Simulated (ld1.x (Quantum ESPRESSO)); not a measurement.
# Curium: generating and testing a PAW potential

Do these settings give a usable potential? It is generated, then checked for transferability, scattering, ghosts and hardness.

Program: ld1.x (Quantum ESPRESSO) 7.5. Reference atom: PBEsol, scalar-relativistic, spherical and spin-unpolarised. All values are calculated.

**1. Starting point**

Typed settings, in words:

```
element                 : curium (Cm, Z = 96)
type                    : PAW
frozen core             : [Xe] 4f14 5d10
valence charge          : 18
reference configuration : 5f7 6s2 6p6 6d1 7s0 7p0 (charge +2)
partial waves           : 6s (bound): rcut 1.70, rcutus 1.75 bohr; 7s (bound, empty): rcut 1.70, rcutus 1.75 bohr; 6p (bound): rcut 2.10, rcutus 2.40 bohr; 7p (bound, empty): rcut 2.10, rcutus 2.40 bohr; 6d (bound): rcut 2.40, rcutus 3.30 bohr; 6d channel at 1.95 Ry: rcut 2.40, rcutus 3.30 bohr; 5f (bound): rcut 0.80, rcutus 0.95 bohr; 5f channel at 2 Ry: rcut 0.80, rcutus 0.95 bohr
local potential         : all-electron potential smoothed inside 2.75 bohr (lloc = -1)
core correction         : Bessel-smoothed model core, default radius (core density twice the valence density)
augmentation charge     : PSQ, inside the norm-conserving radii
```

An earlier all-electron run gives the scale for the radii.

All-electron outer shells of the reference configuration (PBEsol, scalar-relativistic, ld1.x):

```csv
shell,level (eV),outermost node (bohr),outermost maximum (bohr)
5p,-261.27,0.38,0.65
5d,-134.87,0.40,0.73
6s,-70.04,0.72,1.23
6p,-39.84,0.82,1.49
5f,-20.67,0.40,0.91
7s,-15.79,1.59,2.96
6d,-14.50,0.98,2.11
7p,-10.35,2.00,3.90
```

**2. Generating the potential**

Cm.in

```
 &input
   title='Cm', zed=96., rel=1, dft='PBESOL', iswitch=3,
   config='[Rn] 5f7 6d1 7s0 7p0',
   nld=4, rlderiv=3.60, eminld=-7.0, emaxld=5.0, deld=0.02
 /
 &inputp
   pseudotype=3, lpaw=.true., tm=.true., lloc=-1, rcloc=2.75,
   nlcc=.true., new_core_ps=.true.,
   which_augfun='PSQ', rmatch_augfun_nc=.true.,
   file_pseudopw='Cm.UPF', file_wfcaegen='ae.wfc', file_wfcncgen='nc.wfc', file_beta='beta', file_chi='chi', file_wfcusgen='us.wfc'
 /
8
6S  1  0   2.00   0.00  1.70  1.75  0.0
7S  2  0   0.00   0.00  1.70  1.75  0.0
6P  2  1   6.00   0.00  2.10  2.40  0.0
7P  3  1   0.00   0.00  2.10  2.40  0.0
6D  3  2   1.00   0.00  2.40  3.30  0.0
6D  3  2   0.00   1.95  2.40  3.30  0.0
5F  4  3   7.00   0.00  0.80  0.95  0.0
5F  4  3   0.00   2.00  0.80  0.95  0.0
 &test
   configts(1)='5f7 6s2 6p6 6d1 7s0 7p0'
 /
```

The run is started by

```
$ ld1.x < Cm.in > Cm.out
```

The output, Cm.out (without the banner and most projector matrices):

```text
     Program LD1 v.7.5
     --------------------------- All-electron run ----------------------------

     Cm
     scalar relativistic calculation

     atomic number is 96.00
     dft =PBESOL   lsd =0 sic =0 latt =0  beta=0.20 tr2=1.0E-14
     Exchange-correlation= PBESOL
                           (   1   4  10   8   0   0   0)
     mesh =1295 r(mesh) = 100.54967 a.u. xmin = -7.00 dx = 0.01250
     1 Ry =  13.60569312 eV, c = 137.03599908

     n l     nl                  e(Ry)          e(Ha)          e(eV)
     1 0     1S 1( 2.00)     -9478.3007     -4739.1503   -128958.8500
     2 0     2S 1( 2.00)     -1802.6708      -901.3354    -24526.5850
     2 1     2P 1( 6.00)     -1472.5885      -736.2942    -20035.5869
     3 0     3S 1( 2.00)      -462.3062      -231.1531     -6289.9956
     3 1     3P 1( 6.00)      -371.7000      -185.8500     -5057.2363
     4 0     4S 1( 2.00)      -121.6588       -60.8294     -1655.2523
     4 1     4P 1( 6.00)       -92.1424       -46.0712     -1253.6619
     3 2     3D 1(10.00)      -298.6696      -149.3348     -4063.6070
     5 0     5S 1( 2.00)       -28.5309       -14.2654      -388.1826
     5 1     5P 1( 6.00)       -19.2032        -9.6016      -261.2730
     4 2     4D 1(10.00)       -64.3776       -32.1888      -875.9024
     6 0     6S 1( 2.00)        -5.1477        -2.5738       -70.0375
     5 2     5D 1(10.00)        -9.9124        -4.9562      -134.8644
     4 3     4F 1(14.00)       -35.5903       -17.7951      -484.2303
     6 1     6P 1( 6.00)        -2.9284        -1.4642       -39.8422
     5 3     5F 1( 7.00)        -1.5194        -0.7597       -20.6727
     6 2     6D 1( 1.00)        -1.0658        -0.5329       -14.5014
     7 0     7S 1( 0.00)        -1.1604        -0.5802       -15.7877
     7 1     7P 1( 0.00)        -0.7606        -0.3803       -10.3485

     final scf error:  2.0E-15 reached in  35 iterations

     Etot =  -62435.007173 Ry,  -31217.503586 Ha, -849471.547724 eV

     Ekin =   75002.952100 Ry,   37501.476050 Ha, 1020467.149595 eV
     Encl = -159399.260656 Ry,  -79699.630328 Ha,-2168737.424520 eV
     Eh   =   22965.959678 Ry,   11482.979839 Ha,  312467.799659 eV
     Exc  =   -1004.658295 Ry,    -502.329148 Ha,  -13669.072458 eV

     normalization and overlap integrals

     s(1S/1S) =  1.000000  <r> =   0.0128  <r2> =    0.0002  r(max) =   0.0075
     s(2S/2S) =  1.000000  <r> =   0.0536  <r2> =    0.0034  r(max) =   0.0450
     s(2P/2P) =  1.000000  <r> =   0.0507  <r2> =    0.0031  r(max) =   0.0392
     s(3S/3S) =  1.000000  <r> =   0.1386  <r2> =    0.0220  r(max) =   0.1285
     s(3P/3P) =  1.000000  <r> =   0.1439  <r2> =    0.0241  r(max) =   0.1318
     s(4S/4S) =  1.000000  <r> =   0.2987  <r2> =    0.1006  r(max) =   0.2860
     s(4P/4P) =  1.000000  <r> =   0.3239  <r2> =    0.1190  r(max) =   0.3082
     s(3D/3D) =  1.000000  <r> =   0.1312  <r2> =    0.0201  r(max) =   0.1079
     s(5S/5S) =  1.000000  <r> =   0.6126  <r2> =    0.4194  r(max) =   0.5831
     s(5P/5P) =  1.000000  <r> =   0.6923  <r2> =    0.5377  r(max) =   0.6526
     s(4D/4D) =  1.000000  <r> =   0.3352  <r2> =    0.1291  r(max) =   0.3082
     s(6S/6S) =  1.000000  <r> =   1.3425  <r2> =    2.0130  r(max) =   1.2345
     s(5D/5D) =  1.000000  <r> =   0.8045  <r2> =    0.7347  r(max) =   0.7303
     s(4F/4F) =  1.000000  <r> =   0.3275  <r2> =    0.1250  r(max) =   0.2653
     s(6P/6P) =  1.000000  <r> =   1.6699  <r2> =    3.1340  r(max) =   1.4891
     s(5F/5F) =  1.000000  <r> =   1.2162  <r2> =    1.8072  r(max) =   0.9145
     s(6D/6D) =  1.000000  <r> =   2.5908  <r2> =    7.7231  r(max) =   2.1131
     s(7S/7S) =  1.000000  <r> =   3.3025  <r2> =   12.1595  r(max) =   2.9614
     s(7P/7P) =  1.000000  <r> =   4.3169  <r2> =   20.7629  r(max) =   3.8987

     ------------------------ End of All-electron run ------------------------

     --------------------- Generating PAW atomic setup --------------------

      Generating local potential from pseudized AE potential:
      Matching radius rcloc =   2.7500

      Local pseudo, rcloc= 2.747 Estimated cut-off energy=     3.10 Ry

      Computing core charge for nlcc:

       r > 0.96 : true rho core
      Core charge pseudized with two Bessel functions
      Integrated core pseudo-charge :  30.42
      Wfc-us  6S rcutus= 1.752  Estimated cut-off energy=    17.10 Ry
      Wfc-us  7S rcutus= 1.752  Estimated cut-off energy=    30.75 Ry
      Wfc-us  6P rcutus= 2.425  Estimated cut-off energy=    14.44 Ry
      Wfc-us  7P rcutus= 2.425  Estimated cut-off energy=    26.24 Ry
      Wfc-us  6D rcutus= 3.273  Estimated cut-off energy=    10.96 Ry
      Wfc-us  6D rcutus= 3.273  Estimated cut-off energy=    11.06 Ry
      Wfc-us  5F rcutus= 0.961  Estimated cut-off energy=   165.39 Ry
      Wfc-us  5F rcutus= 0.961  Estimated cut-off energy=   173.53 Ry

     Required augmentation: PSQ   radius:    3.300000

     Q pseudized with Bessel functions
     Expected ecutrho=     855.3519 due to l1=  3   l2=  3

     Estimated PAW energy =-1164.980099 Ryd

     The PAW screened D coefficients
     3.62412     1.38079     0.00000     0.00000     0.00000     0.00000
     0.00000     0.00000
     1.38079     0.49299     0.00000     0.00000     0.00000     0.00000
     0.00000     0.00000
     0.00000     0.00000    -0.07569     0.37686     0.00000     0.00000
     0.00000     0.00000
     0.00000     0.00000     0.37686     0.12429     0.00000     0.00000
     0.00000     0.00000
     0.00000     0.00000     0.00000     0.00000    -0.15360    -0.12973
     0.00000     0.00000
     0.00000     0.00000     0.00000     0.00000    -0.12973     0.29490
     0.00000     0.00000
     0.00000     0.00000     0.00000     0.00000     0.00000     0.00000
   -11.11427    -8.20709
     0.00000     0.00000     0.00000     0.00000     0.00000     0.00000
    -8.20709    -6.94395

     The PAW descreened D coefficients (US)
    -2.97846    -1.08116     0.00000     0.00000     0.00000     0.00000
     0.00000     0.00000
    -1.08116    -0.40698     0.00000     0.00000     0.00000     0.00000
     0.00000     0.00000
     0.00000     0.00000    -0.84176    -0.74236     0.00000     0.00000
     0.00000     0.00000
     0.00000     0.00000    -0.74236    -0.91931     0.00000     0.00000
     0.00000     0.00000
     0.00000     0.00000     0.00000     0.00000     0.06481     0.55885
     0.00000     0.00000
     0.00000     0.00000     0.00000     0.00000     0.55885     1.08412
     0.00000     0.00000
     0.00000     0.00000     0.00000     0.00000     0.00000     0.00000
   -11.02657    -8.10803
     0.00000     0.00000     0.00000     0.00000     0.00000     0.00000
    -8.10803    -6.83458

     ------------------- End of pseudopotential generation -------------------

     [... the all-electron block is printed once more ...]


     Computing logarithmic derivative in   3.59456
     Computing logarithmic derivative in   3.59456
     Computing the partial wave expansion
     R is outside the sphere for l=    0 j= 0.00
     R is outside the sphere for l=    0 j= 0.00
     R is outside the sphere for l=    1 j= 0.00
     R is outside the sphere for l=    1 j= 0.00
     R is outside the sphere for l=    2 j= 0.00
     R is outside the sphere for l=    2 j= 0.00
     R is outside the sphere for l=    3 j= 0.00
     R is outside the sphere for l=    3 j= 0.00

     ---------------------- Testing the pseudopotential ----------------------

     Cm
     scalar relativistic calculation

     atomic number is 96.00   valence charge is 18.00
     dft = SLA  PW   PSX  PSC   lsd =0 sic =0 latt =0  beta=0.20 tr2=1.0E-14
     mesh =1295 r(mesh) = 100.54967 xmin = -7.00 dx = 0.01250

     n l     nl             e AE (Ry)        e PS (Ry)    De AE-PS (Ry)
     4 3     5F   1( 7.00)       -1.51942       -1.51942        0.00000
     1 0     6S   1( 2.00)       -5.14766       -5.14766       -0.00000
     2 1     6P   1( 6.00)       -2.92835       -2.92835       -0.00000
     3 2     6D   1( 1.00)       -1.06583       -1.06583        0.00000
     2 0     7S   1( 0.00)       -1.16038       -1.16038        0.00000
     3 1     7P   1( 0.00)       -0.76060       -0.76060       -0.00000

     eps = 3.0E-15  iter =  3

     Etot =  -62435.007173 Ry,  -31217.503586 Ha, -849471.547724 eV
     Etotps = -1164.980099 Ry,    -582.490049 Ha,  -15850.361721 eV

     Ekin =     390.464641 Ry,     195.232320 Ha,    5312.542077 eV
     Encl =    -707.287556 Ry,    -353.643778 Ha,   -9623.137435 eV
     Ehrt =     156.501111 Ry,      78.250556 Ha,    2129.306094 eV
     Ecxc =   -1004.658295 Ry,    -502.329148 Ha,  -13669.072456 eV
     (Ecc =     -99.904289 Ry,     -49.952145 Ha,   -1359.267104 eV)

     ---------------------- End of pseudopotential test ----------------------
```

Run time: 3.6 s. Hardware: 1 thread of Intel Xeon 6975P-C, shared host. This counts the later configuration tests of the new file too.

Partial waves on a coarse radial grid (AE all-electron, PS pseudo):

| r (bohr) | 6d AE | 6d PS | 5f AE | 5f PS |
| --- | --- | --- | --- | --- |
| 0.165 | 0.0596 | 0.0011 | -0.4369 | 0.0132 |
| 0.330 | 0.1164 | 0.0086 | -0.2658 | 0.1586 |
| 0.495 | -0.2091 | 0.0280 | 0.3549 | 0.5007 |
| 0.660 | -0.3072 | 0.0628 | 0.7835 | 0.8319 |
| 0.825 | -0.1869 | 0.1145 | 0.9556 | 0.9656 |
| 0.990 | 0.0174 | 0.1817 | 0.9657 | 0.9657 |
| 1.155 | 0.2214 | 0.2609 | 0.8976 | 0.8976 |
| 1.320 | 0.3909 | 0.3464 | 0.8000 | 0.8000 |
| 1.485 | 0.5176 | 0.4318 | 0.6971 | 0.6971 |
| 1.650 | 0.6044 | 0.5103 | 0.5998 | 0.5998 |
| 1.815 | 0.6577 | 0.5759 | 0.5123 | 0.5123 |
| 1.980 | 0.6844 | 0.6243 | 0.4357 | 0.4357 |
| 2.145 | 0.6905 | 0.6533 | 0.3697 | 0.3697 |
| 2.310 | 0.6813 | 0.6626 | 0.3131 | 0.3131 |
| 2.475 | 0.6610 | 0.6545 | 0.2650 | 0.2650 |
| 2.640 | 0.6330 | 0.6325 | 0.2241 | 0.2241 |
| 2.805 | 0.5998 | 0.6009 | 0.1894 | 0.1894 |
| 2.970 | 0.5635 | 0.5643 | 0.1601 | 0.1601 |
| 3.135 | 0.5258 | 0.5259 | 0.1353 | 0.1353 |
| 3.300 | 0.4877 | 0.4877 | 0.1143 | 0.1143 |
| 3.465 | 0.4500 | 0.4500 | 0.0965 | 0.0965 |
| 3.630 | 0.4134 | 0.4134 | 0.0815 | 0.0815 |
| 3.795 | 0.3783 | 0.3783 | 0.0689 | 0.0689 |
| 3.960 | 0.3450 | 0.3450 | 0.0582 | 0.0582 |
| 4.125 | 0.3136 | 0.3136 | 0.0491 | 0.0491 |
| 4.290 | 0.2842 | 0.2842 | 0.0415 | 0.0415 |

(Part 1 of 2 ends here.)
